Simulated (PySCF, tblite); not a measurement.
# C5H19BrO5Si2, a solvent cluster: infrared bands, NMR shifts, interaction energy and core binding energies, part 4 of 4

tblite 0.8.0 and PySCF 2.14.0. Atoms count from 0, parts from 1.

### Step 6. Core-electron binding energies: SCAN, X2C

The job: settings as JSON, then the geometry in Å.

```
{"job": {"kind": "xps", "holes": 3}, "charge": 0, "multiplicity": 1, "parts": [{"atoms": "0-13", "charge": 0, "multiplicity": 1}, {"atoms": "14-19", "charge": 0, "multiplicity": 1}, {"atoms": "20-25", "charge": 0, "multiplicity": 1}, {"atoms": "26-31", "charge": 0, "multiplicity": 1}]}
O     -0.840172     1.079963     2.616210
Si     0.140208     0.154249     1.757774
C     -0.481211    -1.567059     1.231613
C      0.136108    -1.890809    -0.135937
Si     0.320873    -0.228327    -1.028303
Br     2.313302    -0.036975    -1.955164
O      0.287611     0.798899     0.229325
H     -1.807985     0.931967     2.716694
H      1.460130     0.232393     2.353978
H     -1.568023    -1.522834     1.116582
H     -0.270200    -2.360885     1.948222
H      1.121602    -2.343725     0.005363
H     -0.465425    -2.618945    -0.680477
H     -0.674442     0.214605    -1.982999
C     -3.763858    -0.599342     3.391948
O     -3.445291     0.581523     2.690737
H     -3.082516    -1.415675     3.134143
H     -3.666038    -0.378522     4.453633
H     -4.791561    -0.912448     3.187588
H     -3.513769     0.408344     1.723381
C     -2.089099     3.602416     0.707093
O     -1.828224     2.565956    -0.218480
H     -1.367311     4.415355     0.592690
H     -3.086587     3.979625     0.486507
H     -2.057429     3.233269     1.734675
H     -0.968419     2.169441    -0.002136
C     -4.421979     0.304154    -0.808262
O     -3.270998     0.271954     0.004864
H     -4.155515     0.379697    -1.865827
H     -4.961422    -0.629157    -0.645043
H     -5.071360     1.144171    -0.544211
H     -2.774884     1.112651    -0.129622
```

With the program's defaults for keys left out, this is: delta-SCF UKS SCAN, pcX-2 on the ionised atom, pcseg-1 elsewhere, spin-free X2C.

The program printed:

```text
ground state, core basis on atom 0 (O), 329 functions
  cycle   1  E = -3756.60614950  |g| = 1.41e+00
  cycle   2  E = -3755.84974590  |g| = 2.41e+00
  cycle   3  E = -3756.96103750  |g| = 3.10e-01
  cycle   4  E = -3756.97988017  |g| = 1.17e-01
  cycle   5  E = -3756.98260421  |g| = 3.53e-02
  cycle   6  E = -3756.98283261  |g| = 1.25e-02
  cycle   7  E = -3756.98286372  |g| = 3.98e-03
  cycle   8  E = -3756.98286698  |g| = 1.71e-03
  cycle   9  E = -3756.98286835  |g| = 4.29e-04
  E(ground) = -3757.22230983 Eh
hole in O 1s of atom 0
  cycle   1  E = -3736.39912337  |g| = 2.23e+00
  cycle   2  E = -3735.85553285  |g| = 2.24e+00
  cycle   3  E = -3737.13147204  |g| = 5.17e-01
  cycle   4  E = -3737.16033314  |g| = 4.12e-01
  cycle   5  E = -3737.22425304  |g| = 6.62e-02
  cycle   6  E = -3737.22547337  |g| = 3.04e-02
  cycle   7  E = -3737.22589201  |g| = 6.86e-03
  cycle   8  E = -3737.22590963  |g| = 3.49e-03
  cycle   9  E = -3737.22591648  |g| = 1.05e-03
  cycle  10  E = -3737.22591621  |g| = 5.43e-04
  cycle  11  E = -3737.22591531  |g| = 1.98e-04
  E(ion) = -3737.46595801 Eh   <S^2> = 0.7615   hole on atom = 1.000   binding energy = 537.598 eV
ground state, core basis on atom 15 (O), 329 functions
  cycle   1  E = -3756.97731022  |g| = 1.27e-01
  cycle   2  E = -3756.97364717  |g| = 1.66e-01
  cycle   3  E = -3756.97846028  |g| = 3.93e-02
  cycle   4  E = -3756.97873650  |g| = 8.91e-03
  cycle   5  E = -3756.97874992  |g| = 1.65e-03
  cycle   6  E = -3756.97874841  |g| = 4.84e-04
  E(ground) = -3757.21908387 Eh
hole in O 1s of atom 15
  cycle   1  E = -3736.37107884  |g| = 2.22e+00
  cycle   2  E = -3733.41961194  |g| = 2.81e+00
  cycle   3  E = -3736.72519493  |g| = 9.02e-01
  cycle   4  E = -3737.14881497  |g| = 3.34e-01
  cycle   5  E = -3737.17563736  |g| = 1.90e-01
  cycle   6  E = -3737.18700176  |g| = 7.64e-02
  cycle   7  E = -3737.18913939  |g| = 1.14e-02
  cycle   8  E = -3737.18918663  |g| = 5.14e-03
  cycle   9  E = -3737.18919439  |g| = 2.20e-03
  cycle  10  E = -3737.18919777  |g| = 5.89e-04
  cycle  11  E = -3737.18919764  |g| = 2.44e-04
  E(ion) = -3737.42928068 Eh   <S^2> = 0.7619   hole on atom = 1.000   binding energy = 538.508 eV
ground state, core basis on atom 27 (O), 329 functions
  cycle   1  E = -3756.97760203  |g| = 1.06e-01
  cycle   2  E = -3756.97633950  |g| = 1.01e-01
  cycle   3  E = -3756.97768229  |g| = 5.08e-02
  cycle   4  E = -3756.97812941  |g| = 5.68e-03
  cycle   5  E = -3756.97813923  |g| = 1.31e-03
  cycle   6  E = -3756.97813559  |g| = 2.23e-04
  E(ground) = -3757.21846969 Eh
hole in O 1s of atom 27
  cycle   1  E = -3736.36852927  |g| = 2.22e+00
  cycle   2  E = -3733.41999444  |g| = 2.81e+00
  cycle   3  E = -3736.71548972  |g| = 9.14e-01
  cycle   4  E = -3737.14803441  |g| = 3.35e-01
  cycle   5  E = -3737.17460065  |g| = 1.93e-01
  cycle   6  E = -3737.18649392  |g| = 7.42e-02
  cycle   7  E = -3737.18847600  |g| = 1.29e-02
  cycle   8  E = -3737.18853017  |g| = 7.49e-03
  cycle   9  E = -3737.18854855  |g| = 2.37e-03
  cycle  10  E = -3737.18854941  |g| = 6.97e-04
  cycle  11  E = -3737.18855069  |g| = 3.45e-04
  E(ion) = -3737.42872082 Eh   <S^2> = 0.7617   hole on atom = 1.000   binding energy = 538.506 eV

== part 1 alone, relaxed ==
ground state, core basis on atom 0 (O), 185 functions
  cycle   1  E = -3409.55323749  |g| = 1.13e+00
  cycle   2  E = -3408.97353785  |g| = 2.05e+00
  cycle   3  E = -3409.78774075  |g| = 2.10e-01
  cycle   4  E = -3409.79615851  |g| = 9.57e-02
  cycle   5  E = -3409.79840270  |g| = 2.99e-02
  cycle   6  E = -3409.79856930  |g| = 1.26e-02
  cycle   7  E = -3409.79859168  |g| = 4.24e-03
  cycle   8  E = -3409.79859095  |g| = 1.11e-03
  cycle   9  E = -3409.79859199  |g| = 2.63e-04
  E(ground) = -3410.01697553 Eh
hole in O 1s of atom 0
  cycle   1  E = -3389.18578909  |g| = 2.22e+00
  cycle   2  E = -3386.84654923  |g| = 2.55e+00
  cycle   3  E = -3389.69849704  |g| = 7.05e-01
  cycle   4  E = -3389.97739494  |g| = 1.85e-01
  cycle   5  E = -3389.98903999  |g| = 1.03e-01
  cycle   6  E = -3389.99322175  |g| = 5.87e-02
  cycle   7  E = -3389.99465540  |g| = 1.29e-02
  cycle   8  E = -3389.99472001  |g| = 4.26e-03
  cycle   9  E = -3389.99472896  |g| = 7.94e-04
  cycle  10  E = -3389.99472826  |g| = 3.03e-04
  E(ion) = -3390.21381459 Eh   <S^2> = 0.7610   hole on atom = 1.000   binding energy = 538.871 eV

== part 2 alone, relaxed ==
ground state, core basis on atom 1 (O), 79 functions
  cycle   1  E = -115.67387890  |g| = 7.00e-01
  cycle   2  E = -115.49752581  |g| = 1.22e+00
  cycle   3  E = -115.75921934  |g| = 8.21e-02
  cycle   4  E = -115.76017762  |g| = 3.55e-02
  cycle   5  E = -115.76047658  |g| = 9.46e-03
  cycle   6  E = -115.76049196  |g| = 1.47e-03
  cycle   7  E = -115.76049201  |g| = 1.16e-04
  E(ground) = -115.76190364 Eh
hole in O 1s of atom 1
  cycle   1  E = -95.16392677  |g| = 2.21e+00
  cycle   2  E = -94.86225694  |g| = 2.11e+00
  cycle   3  E = -95.92256177  |g| = 3.50e-01
  cycle   4  E = -95.95159187  |g| = 5.25e-02
  cycle   5  E = -95.95239654  |g| = 2.71e-02
  cycle   6  E = -95.95272687  |g| = 6.05e-03
  cycle   7  E = -95.95274300  |g| = 1.25e-03
  cycle   8  E = -95.95274427  |g| = 3.29e-04
  E(ion) = -95.95498679 Eh   <S^2> = 0.7619   hole on atom = 1.000   binding energy = 538.974 eV
```

Wall time 2.5 min (1 thread of Arm Neoverse V1, shared host); peak memory 1.7 GiB.

Binding energies by hole, beside the orbital energy of the ground state; the difference holds orbital relaxation and, for a density functional, its self-interaction error:

```
      hole  stands for             environment  ΔSCF (eV)  −ε (eV)   ⟨S²⟩
 O1s on O0          O0  oxygen bonded to Si, H     537.60    516.1  0.761
O1s on O15         O15   oxygen bonded to C, H     538.51    516.8  0.762
O1s on O27         O27   oxygen bonded to C, H     538.51    516.8  0.762
```

What binding changes (parts relaxed alone, same level, their own basis):

```
      hole  alone (eV)  in the cluster  change (eV)
 O1s on O0      538.87          537.60        -1.27
O1s on O15      538.97          538.51        -0.47
O1s on O27      538.97          538.51        -0.47
```

### Step 7. Counterpoise and decomposition: minimum 2 of the search, PBE0-D3(BJ)/def2-SVP

The job: settings as JSON, then the geometry in Å.

```
{"job": {"kind": "inter", "xc": "PBE0", "basis": "def2-SVP", "disp": "d3bj"}, "charge": 0, "multiplicity": 1, "parts": [{"atoms": "0-13", "charge": 0, "multiplicity": 1}, {"atoms": "14-19", "charge": 0, "multiplicity": 1}, {"atoms": "20-25", "charge": 0, "multiplicity": 1}, {"atoms": "26-31", "charge": 0, "multiplicity": 1}]}
O     -1.302329     1.474214     1.582230
Si    -0.581046     0.088044     1.147137
C     -1.422971    -0.748870    -0.339264
C     -0.326280    -1.191037    -1.322668
Si     1.199142    -0.103566    -1.011534
Br     2.933319    -1.453728    -0.686355
O      0.864741     0.497047     0.464263
H     -0.690305     2.226238     1.730620
H     -0.261311    -0.764402     2.281387
H     -2.084229    -0.039838    -0.838236
H     -2.042969    -1.599713    -0.056221
H     -0.065833    -2.235747    -1.130750
H     -0.682203    -1.147611    -2.351333
H      1.711142     0.958218    -1.840304
C     -4.127612     2.311571    -0.531862
O     -2.772655     2.683245    -0.439197
H     -4.714363     2.750942     0.279086
H     -4.499520     2.690875    -1.482856
H     -4.250286     1.223818    -0.506505
H     -2.404194     2.327216     0.390373
C     -0.970915     1.857520    -3.342852
O     -0.611286     1.879585    -1.984907
H     -1.266279     2.851851    -3.690138
H     -0.097691     1.530888    -3.906822
H     -1.793914     1.159613    -3.531321
H     -1.382965     2.188099    -1.469048
C      0.740603     4.012398     0.391230
O      0.776750     3.164445     1.526114
H      0.417049     3.468109    -0.497875
H      0.028381     4.804995     0.612441
H      1.723722     4.455610     0.209460
H      1.293569     2.379987     1.294469
```

Method: PBE0-D3(BJ)/def2-SVP interaction energy, counterpoise and uncorrected, gas phase.

The program printed:

```text
part 1, own basis, geometry of the cluster
coarse grid: 58184 points
cycle   1  E = -3382.5465810147  dE = -9.551e-02  |g| = 9.823e-01  |ddm| = 3.912e+00
cycle   2  E = -3382.3053872738  dE =  2.412e-01  |g| = 1.479e+00  |ddm| = 2.264e+00
cycle   3  E = -3382.7315821974  dE = -4.262e-01  |g| = 1.288e-01  |ddm| = 1.517e+00
cycle   4  E = -3382.7345561934  dE = -2.974e-03  |g| = 6.517e-02  |ddm| = 1.835e-01
cycle   5  E = -3382.7354573379  dE = -9.011e-04  |g| = 1.233e-02  |ddm| = 6.434e-02
cycle   6  E = -3382.7354843481  dE = -2.701e-05  |g| = 5.100e-03  |ddm| = 1.694e-02
cycle   7  E = -3382.7354894675  dE = -5.119e-06  |g| = 6.698e-04  |ddm| = 4.910e-03
final grid: 119368 points
cycle   8  E = -3382.7354141083  dE =  2.409e-08  |g| = 8.810e-04  |ddm| = 2.110e-03
cycle   9  E = -3382.7354139422  dE =  1.661e-07  |g| = 1.241e-03  |ddm| = 2.117e-03
cycle  10  E = -3382.7354142865  dE = -3.443e-07  |g| = 9.243e-05  |ddm| = 1.214e-03
cycle  11  E = -3382.7354142882  dE = -1.677e-09  |g| = 1.588e-05  |ddm| = 9.693e-05
cycle  12  E = -3382.7354142882  dE = -5.366e-11  |g| = 4.123e-06  |ddm| = 1.919e-05
converged SCF energy = -3382.7354142882

part 2, own basis, geometry of the cluster
coarse grid: 4656 points
cycle   1  E = -115.4143400774  dE =  5.884e-02  |g| = 5.711e-01  |ddm| = 2.148e+00
cycle   2  E = -115.3652705905  dE =  4.907e-02  |g| = 7.728e-01  |ddm| = 1.020e+00
cycle   3  E = -115.4763102603  dE = -1.110e-01  |g| = 4.032e-02  |ddm| = 6.098e-01
cycle   4  E = -115.4765926204  dE = -2.824e-04  |g| = 1.608e-02  |ddm| = 3.725e-02
cycle   5  E = -115.4766536623  dE = -6.104e-05  |g| = 3.564e-03  |ddm| = 1.546e-02
cycle   6  E = -115.4766564941  dE = -2.832e-06  |g| = 1.892e-04  |ddm| = 2.757e-03
final grid: 43904 points
cycle   7  E = -115.4978533554  dE = -1.014e-05  |g| = 6.609e-03  |ddm| = 1.323e-02
cycle   8  E = -115.4978477972  dE =  5.558e-06  |g| = 8.573e-03  |ddm| = 1.007e-02
cycle   9  E = -115.4978625204  dE = -1.472e-05  |g| = 5.865e-04  |ddm| = 5.694e-03
cycle  10  E = -115.4978625947  dE = -7.427e-08  |g| = 6.366e-05  |ddm| = 5.266e-04
cycle  11  E = -115.4978625955  dE = -8.010e-10  |g| = 8.245e-06  |ddm| = 4.900e-05
converged SCF energy = -115.4978625955

part 3, own basis, geometry of the cluster
coarse grid: 4656 points
cycle   1  E = -115.4144218288  dE =  6.074e-02  |g| = 5.703e-01  |ddm| = 2.148e+00
cycle   2  E = -115.3653304185  dE =  4.909e-02  |g| = 7.724e-01  |ddm| = 1.021e+00
cycle   3  E = -115.4763339857  dE = -1.110e-01  |g| = 4.009e-02  |ddm| = 6.102e-01
cycle   4  E = -115.4766125225  dE = -2.785e-04  |g| = 1.594e-02  |ddm| = 3.689e-02
cycle   5  E = -115.4766723276  dE = -5.981e-05  |g| = 3.593e-03  |ddm| = 1.536e-02
cycle   6  E = -115.4766752083  dE = -2.881e-06  |g| = 1.917e-04  |ddm| = 2.783e-03
final grid: 43904 points
cycle   7  E = -115.4978512498  dE = -9.925e-06  |g| = 6.615e-03  |ddm| = 1.311e-02
cycle   8  E = -115.4978457051  dE =  5.545e-06  |g| = 8.572e-03  |ddm| = 1.007e-02
cycle   9  E = -115.4978604085  dE = -1.470e-05  |g| = 5.875e-04  |ddm| = 5.694e-03
cycle  10  E = -115.4978604830  dE = -7.448e-08  |g| = 6.117e-05  |ddm| = 5.253e-04
cycle  11  E = -115.4978604837  dE = -7.377e-10  |g| = 8.135e-06  |ddm| = 4.713e-05
converged SCF energy = -115.4978604837

part 4, own basis, geometry of the cluster
coarse grid: 4656 points
cycle   1  E = -115.4134545363  dE =  5.521e-02  |g| = 5.728e-01  |ddm| = 2.146e+00
cycle   2  E = -115.3639248263  dE =  4.953e-02  |g| = 7.756e-01  |ddm| = 1.020e+00
cycle   3  E = -115.4756861959  dE = -1.118e-01  |g| = 4.125e-02  |ddm| = 6.095e-01
cycle   4  E = -115.4759848648  dE = -2.987e-04  |g| = 1.658e-02  |ddm| = 3.859e-02
cycle   5  E = -115.4760501770  dE = -6.531e-05  |g| = 3.503e-03  |ddm| = 1.581e-02
cycle   6  E = -115.4760528969  dE = -2.720e-06  |g| = 1.885e-04  |ddm| = 2.704e-03
final grid: 43904 points
cycle   7  E = -115.4976085124  dE = -9.475e-06  |g| = 6.888e-03  |ddm| = 1.285e-02
cycle   8  E = -115.4976020196  dE =  6.493e-06  |g| = 9.071e-03  |ddm| = 1.056e-02
cycle   9  E = -115.4976184245  dE = -1.640e-05  |g| = 5.920e-04  |ddm| = 5.996e-03
cycle  10  E = -115.4976185008  dE = -7.627e-08  |g| = 6.874e-05  |ddm| = 5.362e-04
cycle  11  E = -115.4976185017  dE = -9.248e-10  |g| = 8.798e-06  |ddm| = 5.308e-05
converged SCF energy = -115.4976185017

part 1, own basis, relaxed alone: E = -3382.7391719385 (as before)

part 2, own basis, relaxed alone: E = -115.4981386770 (as before)

part 3, own basis, relaxed alone: E = -115.4981386770 (as before)

part 4, own basis, relaxed alone: E = -115.4981386770 (as before)

cluster
final grid: 251080 points
cycle   1  E = -3729.2926992579  dE = -5.978e-02  |g| = 7.046e-02  |ddm| = 1.316e+00
cycle   2  E = -3729.2934197438  dE = -7.205e-04  |g| = 7.153e-02  |ddm| = 1.602e-01
cycle   3  E = -3729.2944135540  dE = -9.938e-04  |g| = 1.555e-02  |ddm| = 8.241e-02
cycle   4  E = -3729.2944599814  dE = -4.643e-05  |g| = 4.742e-03  |ddm| = 1.657e-02
cycle   5  E = -3729.2944645532  dE = -4.572e-06  |g| = 1.852e-03  |ddm| = 6.226e-03
cycle   6  E = -3729.2944652707  dE = -7.175e-07  |g| = 3.188e-04  |ddm| = 1.856e-03
cycle   7  E = -3729.2944652900  dE = -1.924e-08  |g| = 8.699e-05  |ddm| = 3.320e-04
cycle   8  E = -3729.2944652915  dE = -1.545e-09  |g| = 2.117e-05  |ddm| = 8.717e-05
cycle   9  E = -3729.2944652916  dE = -7.549e-11  |g| = 7.475e-06  |ddm| = 2.900e-05
converged SCF energy = -3729.2944652916

part 1 in the basis of the cluster
final grid: 251080 points
cycle   1  E = -3382.7408965001  dE = -5.489e-03  |g| = 1.474e-02  |ddm| = 4.455e-01
cycle   2  E = -3382.7409081862  dE = -1.169e-05  |g| = 1.767e-02  |ddm| = 4.319e-02
cycle   3  E = -3382.7409657323  dE = -5.755e-05  |g| = 2.437e-03  |ddm| = 1.529e-02
cycle   4  E = -3382.7409668233  dE = -1.091e-06  |g| = 8.510e-04  |ddm| = 3.314e-03
cycle   5  E = -3382.7409669979  dE = -1.746e-07  |g| = 2.106e-04  |ddm| = 1.049e-03
cycle   6  E = -3382.7409670073  dE = -9.442e-09  |g| = 5.867e-05  |ddm| = 2.316e-04
cycle   7  E = -3382.7409670079  dE = -6.294e-10  |g| = 2.107e-05  |ddm| = 6.835e-05
converged SCF energy = -3382.7409670079

part 2 in the basis of the cluster
final grid: 251080 points
cycle   1  E = -115.5038455834  dE = -5.985e-03  |g| = 2.661e-02  |ddm| = 5.710e-01
cycle   2  E = -115.5038158741  dE =  2.971e-05  |g| = 3.376e-02  |ddm| = 5.069e-02
cycle   3  E = -115.5040262561  dE = -2.104e-04  |g| = 2.988e-03  |ddm| = 2.970e-02
cycle   4  E = -115.5040278805  dE = -1.624e-06  |g| = 1.275e-03  |ddm| = 3.621e-03
cycle   5  E = -115.5040282880  dE = -4.075e-07  |g| = 9.425e-05  |ddm| = 1.153e-03
cycle   6  E = -115.5040282903  dE = -2.312e-09  |g| = 1.502e-05  |ddm| = 1.137e-04
cycle   7  E = -115.5040282904  dE = -6.506e-11  |g| = 1.569e-06  |ddm| = 2.048e-05
converged SCF energy = -115.5040282904

part 3 in the basis of the cluster
final grid: 251080 points
cycle   1  E = -115.5055934897  dE = -7.740e-03  |g| = 3.506e-02  |ddm| = 5.196e-01
cycle   2  E = -115.5055017058  dE =  9.178e-05  |g| = 4.546e-02  |ddm| = 6.534e-02
cycle   3  E = -115.5058849716  dE = -3.833e-04  |g| = 3.837e-03  |ddm| = 3.838e-02
cycle   4  E = -115.5058874346  dE = -2.463e-06  |g| = 1.713e-03  |ddm| = 4.488e-03
cycle   5  E = -115.5058881679  dE = -7.333e-07  |g| = 7.244e-05  |ddm| = 1.532e-03
cycle   6  E = -115.5058881694  dE = -1.503e-09  |g| = 1.610e-05  |ddm| = 1.028e-04
cycle   7  E = -115.5058881695  dE = -6.889e-11  |g| = 1.698e-06  |ddm| = 2.036e-05
converged SCF energy = -115.5058881695

part 4 in the basis of the cluster
final grid: 251080 points
cycle   1  E = -115.5030460449  dE = -5.432e-03  |g| = 2.413e-02  |ddm| = 3.878e-01
cycle   2  E = -115.5030351597  dE =  1.089e-05  |g| = 2.998e-02  |ddm| = 4.653e-02
cycle   3  E = -115.5032009192  dE = -1.658e-04  |g| = 2.970e-03  |ddm| = 2.313e-02
cycle   4  E = -115.5032025385  dE = -1.619e-06  |g| = 1.234e-03  |ddm| = 3.357e-03
cycle   5  E = -115.5032029200  dE = -3.816e-07  |g| = 8.536e-05  |ddm| = 1.101e-03
cycle   6  E = -115.5032029220  dE = -1.921e-09  |g| = 1.542e-05  |ddm| = 1.009e-04
cycle   7  E = -115.5032029220  dE = -6.577e-11  |g| = 1.249e-06  |ddm| = 1.763e-05
converged SCF energy = -115.5032029220

Interaction energy (kcal/mol)
  counterpoise      -33.873
  uncorrected       -49.780
  dispersion part    -8.535
  deformation         2.980
  binding           -30.893

Decomposition of the uncorrected value (kcal/mol)
  electrostatic     -43.395
  Pauli              40.771
  orbital           -38.622
  dispersion         -8.535

Charge of each part in the cluster: -0.027 0.004 -0.000 0.023
```

It took 2.8 min on 1 thread of Arm Neoverse V1, shared host; peak memory 1.5 GiB.

In short: -33.87 kcal/mol with counterpoise, basis-set superposition error 15.91.

### Step 8. Side by side

Energies in kcal/mol, with wall time:

```
                                          run  counterpoise   BSSE  electrostatic  Pauli  orbital  dispersion     time
                         PBE0-D3(BJ)/def2-SVP        -38.69  15.14         -49.48  46.10   -42.80       -7.65  6.3 min
minimum 2 of the search, PBE0-D3(BJ)/def2-SVP        -33.87  15.91         -43.39  40.77   -38.62       -8.53  2.8 min
```

### Step 9. Summary of results

The summary covers parts 1 to 4.

| quantity | value |
| --- | --- |
| binding energy (GFN2-xTB) | -28.85 kcal/mol |
| strongest single infrared mode (GFN2-xTB) | 3104 cm⁻¹ |
| 13C shifts against TMS (PBE0/pcSseg-1) | 52.4, 51.6, 51.2, 18.8, 12.8 ppm |
| 1H shifts against TMS (PBE0/pcSseg-1) | 8.59, 5.94, 5.82, 5.60, 4.85, 4.07, 3.94, 3.74, 3.69, 3.67, 3.57, 3.57, 3.51, 3.46 ppm and more |
| 17O shifts against H2O (PBE0/pcSseg-1) | 121.0, 66.9, 16.1, 13.9, 11.5 ppm |
| 29Si shifts against TMS (PBE0/pcSseg-1) | 15.5, -13.5 ppm |
| 79Br shifts against HBr (PBE0/pcSseg-1) | 94 ppm |
| largest proton shift on binding | H31, +6.26 ppm |
| interaction energy, counterpoise (PBE0-D3(BJ)/def2-SVP) | -38.69 kcal/mol |
| superposition error | 15.14 kcal/mol |
| binding energy (with deformation) | -35.61 kcal/mol |
| ΔG of binding, 298 K, 1 atm (xTB thermal terms) | +1.4 kcal/mol |
| O1s binding energies, SCAN/pcX-2 (standing for 3 of 5 atoms) | O15 538.51, O27 538.51, O0 537.60 eV |
| range of the interaction energy over the runs of this table | -38.69 to -33.87 kcal/mol |

In words: In the structure that the search hands on, at its xTB geometry, the leading contact, judged by the atoms' radii, is H7···O15 (hydrogen bond, 1.68 Å). Further contacts there: H31···O21 (hydrogen bond, 1.74 Å), H19···O27 (hydrogen bond, 1.74 Å). No mode is imaginary at GFN2-xTB; the softest lies at 13 cm⁻¹. At PBE0/pcSseg-1: The largest span, 600 ppm, is at Br5, where the paramagnetic term is -600 ppm. On binding (GIAO PBE0/pcSseg-1 NMR shielding, non-relativistic, gas phase), H31 moves most among the protons, 6.26 ppm downfield. Of the attraction, electrostatic 50 %, orbital 43 %, dispersion 8 %; Pauli repulsion takes back 46.10 kcal/mol. The terms sum to the uncorrected energy, so the orbital term holds the superposition error. With harmonic xTB thermal terms the free energy of binding in the gas phase is about +1.4 kcal/mol; soft modes make that rough. The geometry is that of tight binding, not a minimum at this level, so the binding values are rough. The O1s levels kept as sound span 0.91 eV, from O0 (oxygen bonded to Si, H) up to O15 (oxygen bonded to C, H). Only 3 of the 5 O atoms are covered by sound results. The interaction energy runs from -38.69 (PBE0-D3(BJ)/def2-SVP) to -33.87 kcal/mol (minimum 2 of the search, PBE0-D3(BJ)/def2-SVP). Spin-orbit coupling is left out, which matters for shieldings and couplings at and beside the heavy atoms.
